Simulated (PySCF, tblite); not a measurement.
# C4H14GeN2Si: geometry, infrared bands and NMR shifts, part 2 of 2

tblite 0.8.0 and PySCF 2.14.0. Atoms count from 0.

### 4 Nuclear shieldings: PBE0/pcSseg-1

What the job is given:

```
{"job": {"kind": "nmr", "xc": "PBE0", "basis": "pcSseg-1"}, "charge": 0, "multiplicity": 1}
C     -0.907635    -2.527488    -0.887571
C     -1.149267    -1.332722    -0.375619
C     -0.418485    -0.089109    -0.743486
N     -1.291720     1.052727    -0.921616
Si    -2.044455     1.920499     0.356289
Ge     1.053929     0.236665     0.626375
C      2.366339    -1.235417     0.509078
N      1.995261     1.782673     0.389563
H     -0.147656    -2.675713    -1.638309
H     -1.447592    -3.405199    -0.575057
H     -1.918963    -1.197646     0.372873
H      0.116569    -0.261825    -1.688831
H     -1.865503     0.924009    -1.745636
H     -2.934221     2.837147    -0.356079
H     -0.993823     2.633880     1.090347
H     -2.819618     1.121541     1.320925
H      0.491062     0.345789     2.028047
H      2.797527    -1.293449    -0.487274
H      3.172319    -1.070026     1.217055
H      1.902312    -2.191252     0.732458
H      2.577889     1.807872    -0.436491
H      1.455320     2.636428     0.410544
```

With the program's defaults for keys left out, this is: GIAO PBE0/pcSseg-1 NMR shielding, non-relativistic, gas phase.

Output:

```text
coarse grid: 79400 points
cycle   1  E = -2635.7452727740  dE = -6.010e-02  |g| = 1.036e+00  |ddm| = 4.256e+00
cycle   2  E = -2635.6702908872  dE =  7.498e-02  |g| = 1.171e+00  |ddm| = 1.404e+00
cycle   3  E = -2635.8680435179  dE = -1.978e-01  |g| = 1.401e-01  |ddm| = 9.125e-01
cycle   4  E = -2635.8715168808  dE = -3.473e-03  |g| = 6.040e-02  |ddm| = 1.590e-01
cycle   5  E = -2635.8722526528  dE = -7.358e-04  |g| = 9.195e-03  |ddm| = 5.607e-02
cycle   6  E = -2635.8722714682  dE = -1.882e-05  |g| = 3.020e-03  |ddm| = 1.254e-02
cycle   7  E = -2635.8722733473  dE = -1.879e-06  |g| = 1.304e-03  |ddm| = 3.537e-03
final grid: 166992 points
cycle   8  E = -2635.8722747991  dE =  6.337e-07  |g| = 2.299e-03  |ddm| = 5.989e-03
cycle   9  E = -2635.8722718000  dE =  2.999e-06  |g| = 4.120e-03  |ddm| = 6.022e-03
cycle  10  E = -2635.8722761627  dE = -4.363e-06  |g| = 1.520e-04  |ddm| = 3.822e-03
cycle  11  E = -2635.8722761687  dE = -5.978e-09  |g| = 3.193e-05  |ddm| = 1.939e-04
cycle  12  E = -2635.8722761688  dE = -1.510e-10  |g| = 7.382e-06  |ddm| = 2.957e-05
converged SCF energy = -2635.8722761688

GIAO shielding tensors (ppm)
atom      isotropic    diamagn.    paramagn.     s11        s22        s33       span
  0 C       71.874     254.787    -182.913    -36.329     88.547    163.402    199.731
  1 C       37.218     259.243    -222.025    -84.110     45.057    150.707    234.817
  2 C      125.169     249.783    -124.614    109.204    129.664    136.638     27.434
  3 N      239.028     320.986     -81.958    205.217    228.208    283.659     78.442
  4 Si     412.601     880.694    -468.093    369.239    398.661    469.903    100.664
  5 Ge    1354.639    2758.246   -1403.607   1241.636   1358.034   1464.247    222.611
  6 C      192.426     251.534     -59.108    188.850    192.195    196.233      7.383
  7 N      256.751     321.246     -64.496    227.530    258.242    284.479     56.949
  8 H       26.599      33.052      -6.453     22.500     25.760     31.537      9.037
  9 H       26.667      29.675      -3.008     23.584     25.502     30.915      7.331
 10 H       25.324      33.872      -8.549     22.163     24.665     29.143      6.980
 11 H       28.401      35.591      -7.190     24.778     28.983     31.441      6.663
 12 H       31.043      32.903      -1.860     21.236     29.312     42.581     21.346
 13 H       27.225      29.197      -1.972     23.802     24.845     33.028      9.225
 14 H       26.991      31.323      -4.332     22.565     27.766     30.641      8.076
 15 H       26.668      30.083      -3.415     22.804     24.919     32.282      9.478
 16 H       26.688      31.523      -4.835     20.888     21.951     37.226     16.339
 17 H       31.629      31.418       0.211     27.022     28.824     39.041     12.018
 18 H       31.351      28.728       2.624     25.829     28.054     40.171     14.341
 19 H       31.306      31.557      -0.250     25.277     29.567     39.075     13.798
 20 H       31.845      32.950      -1.106     23.914     27.893     43.728     19.814
 21 H       31.355      33.395      -2.039     22.577     27.875     43.615     21.038
```

Run time: 2.1 min. Hardware: 1 thread of Arm Neoverse N1, shared host; peak memory 1.1 GiB.

Shifts follow as δ = σ(reference) − σ, with reference shieldings (ppm) from runs at the same level and on the same kind of geometry: ¹H TMS 31.72, ¹³C TMS 186.9, ²⁹Si TMS 349.2, ¹⁵N NH3 267.7, ⁷³Ge GeMe4 1331. The references are single molecules in the gas phase, so shifts against H2O, NH3, PH3, H3PO4 or CFCl3 are not on the usual liquid scales and can be off by tens of ppm. Atoms listed in one row are averaged.

```
        atoms                                       environment  σ (ppm)  δ (ppm)
           C1                                         alkene CH     37.2    149.7
           C0                              terminal =CH2 carbon     71.9    115.1
           C2                 allylic sp3 CH bonded to Ge and N    125.2     61.8
           C6                        methyl carbon bonded to Ge    192.4     -5.5
          H10                          hydrogen on an alkene CH    25.32     6.39
           H8                hydrogen on a terminal =CH2 carbon    26.60     5.12
           H9                hydrogen on a terminal =CH2 carbon    26.67     5.05
          H16          hydrogen on a germanium bonded to 2 C, N    26.69     5.03
H13, H14, H15                 hydrogen on a silicon bonded to N    26.96     4.76
          H11  hydrogen on an allylic sp3 CH bonded to Ge and N    28.40     3.32
          H12            hydrogen on a nitrogen bonded to C, Si    31.04     0.67
H17, H18, H19          hydrogen on a methyl carbon bonded to Ge    31.43     0.29
     H20, H21               hydrogen on a nitrogen bonded to Ge    31.60     0.12
           N3                       nitrogen bonded to C, Si, H    239.0     28.7
           N7                        nitrogen bonded to Ge, 2 H    256.8     11.0
          Si4                          silicon bonded to N, 3 H    412.6    -63.4
          Ge5                     germanium bonded to 2 C, N, H     1355      -24
```

Charges from the same density, by scheme (e):

```
atoms  Mulliken    IAO  Hirshfeld  ESP fit
   C0     -0.14  -0.34      -0.11    -0.46
   C1     -0.19  -0.15      -0.05    -0.09
   C2     -0.25  -0.24      -0.06    -0.04
   N3     -0.63  -0.67      -0.25    -0.84
  Si4      0.61   0.74       0.33     0.47
  Ge5      0.70   0.88       0.41     0.74
   C6     -0.53  -0.68      -0.21    -0.69
   N7     -0.66  -0.80      -0.33    -1.01
```

Mayer bond orders: C0–C1 1.95, C1–C2 0.97, C2–N3 0.92, N3–Si4 1.01, C2–Ge5 0.80, Ge5–C6 1.03, Ge5–N7 0.97.

The fields below are evaluated on a grid from the run's orbitals.

Frontier orbitals at PBE0/pcSseg-1, with the share of their density that lies nearest to each atom:

```
orbital  energy (eV)                                             lies on
   HOMO        -6.57                           N7 32 %; C2 16 %; C0 10 %
   LUMO        -0.03  C0, C1 about 21 % each; H8, H9, H10 about 6 % each
```

ELF in a plane through or near 6 of the atoms.

Values, 10 rows by 14 columns:
```
0.00 0.00 0.00 0.00 0.00 0.00 0.00 0.00 0.00 0.00 0.00 0.00 0.00 0.00
0.00 0.00 0.00 0.00 0.00 0.00 0.01 0.00 0.00 0.00 0.00 0.00 0.00 0.00
0.00 0.00 0.00 0.00 0.00 0.44 0.91 0.65 0.53 0.00 0.00 0.00 0.00 0.00
0.00 0.00 0.01 0.45 0.47 0.07 0.81 0.48 0.03 0.94 0.86 0.02 0.00 0.00
0.00 0.00 0.04 0.33 0.22 0.85 0.57 0.23 0.04 0.70 0.41 0.79 0.40 0.00
0.00 0.00 0.02 0.26 0.81 0.19 0.37 0.73 0.31 0.47 0.11 0.99 0.82 0.00
0.00 0.00 0.00 0.00 0.01 0.37 0.78 0.16 0.10 0.08 0.05 0.04 0.00 0.00
0.00 0.00 0.00 0.00 0.05 0.61 0.45 0.40 0.12 0.00 0.00 0.00 0.00 0.00
0.00 0.00 0.00 0.00 0.01 0.87 0.92 0.04 0.00 0.00 0.00 0.00 0.00 0.00
0.00 0.00 0.00 0.00 0.00 0.00 0.00 0.00 0.00 0.00 0.00 0.00 0.00 0.00
```
The map spans 13.4 Å across and 12.3 Å up, centred on the molecule. Atoms in the plane (x, y in Å): C0 (-1.0, -2.6), C1 (0.0, -1.8), Si4 (2.8, 0.2), Ge5 (-0.6, 1.0), C6 (-2.6, 0.7), H9 (-1.1, -3.5).

log10 of the density (e/Å³) in the same plane.

Values, 10 rows by 14 columns:
```
-4.0 -4.0 -4.0 -4.0 -4.0 -4.0 -4.0 -4.0 -4.0 -4.0 -4.0 -4.0 -4.0 -4.0
-4.0 -4.0 -4.0 -4.0 -4.0 -3.7 -2.7 -2.9 -3.7 -4.0 -4.0 -4.0 -4.0 -4.0
-4.0 -4.0 -4.0 -3.6 -3.2 -1.6 -0.5 -0.7 -1.6 -2.8 -3.1 -3.8 -4.0 -4.0
-4.0 -4.0 -2.8 -1.6 -1.1 -1.1  0.0 -0.3 -1.4 -1.0 -1.3 -2.4 -3.3 -4.0
-4.0 -4.0 -2.2 -0.9  0.3 -0.1  1.8 -0.4 -1.2 -0.4 -0.5 -1.0 -2.1 -3.5
-4.0 -4.0 -2.5 -1.3 -0.4 -1.0 -0.6 -0.2 -0.5 -0.2 -0.2 -0.5 -1.8 -3.3
-4.0 -4.0 -3.9 -2.9 -2.1 -1.1 -0.1  0.5 -1.0 -1.5 -1.8 -2.3 -3.0 -3.8
-4.0 -4.0 -4.0 -3.7 -2.0 -0.4  0.2 -0.7 -1.7 -2.8 -3.6 -4.0 -4.0 -4.0
-4.0 -4.0 -4.0 -4.0 -2.8 -1.3 -1.1 -2.1 -3.2 -4.0 -4.0 -4.0 -4.0 -4.0
-4.0 -4.0 -4.0 -4.0 -4.0 -3.6 -3.5 -4.0 -4.0 -4.0 -4.0 -4.0 -4.0 -4.0
```
The map spans 13.4 Å across and 12.3 Å up, centred on the molecule. Atoms in the plane (x, y in Å): C0 (-1.0, -2.6), C1 (0.0, -1.8), Si4 (2.8, 0.2), Ge5 (-0.6, 1.0), C6 (-2.6, 0.7), H9 (-1.1, -3.5).

On the surface of density 0.002 e/bohr³ the electrostatic potential runs from -1.58 V near N7 to 1.34 V near H12.

### 5 Outcome

This closing draws on all 2 parts.

```
                                                              quantity                                                     value
                             strongest single infrared mode (GFN2-xTB)                                     1897 cm⁻¹, 408 km/mol
                                          zero-point energy (GFN2-xTB)                                            104.3 kcal/mol
                                ¹³C shifts against TMS (PBE0/pcSseg-1)                              149.7, 115.1, 61.8, -5.5 ppm
¹H shifts against TMS (PBE0/pcSseg-1, means over atoms taken as alike)  6.39, 5.12, 5.05, 5.03, 4.76, 3.32, 0.67, 0.29, 0.12 ppm
                                ¹⁵N shifts against NH3 (PBE0/pcSseg-1)                                            28.7, 11.0 ppm
                               ²⁹Si shifts against TMS (PBE0/pcSseg-1)                                                 -63.4 ppm
                             ⁷³Ge shifts against GeMe4 (PBE0/pcSseg-1)                                                   -24 ppm
                                 surface potential, least and greatest                                        -1.58 V and 1.34 V
```

In words: Relaxing lowered the energy by 0.822 eV in 294 steps; the close pair that moved most is C2–Ge5, from 1.944 to 2.037 Å. No mode is imaginary among the 60: a minimum at this level. The strongest single mode, at 1897 cm⁻¹, moves mainly H16. GFN2-xTB is a fitted tight-binding method: band positions and strengths are rough. Its intensities can rank the bands wrongly. C1 (alkene CH) lies farthest downfield among carbon, at 149.7 ppm; as expected for a trigonal carbon in a double bond. H10 (hydrogen on an alkene CH) lies farthest downfield among hydrogen, at 6.39 ppm; olefinic region. At PBE0/pcSseg-1: The widest tensor belongs to C1: span 235 ppm, with a paramagnetic part of -222 ppm. Spin-orbit coupling is left out, which matters for shieldings and couplings at and beside the heavy atoms.
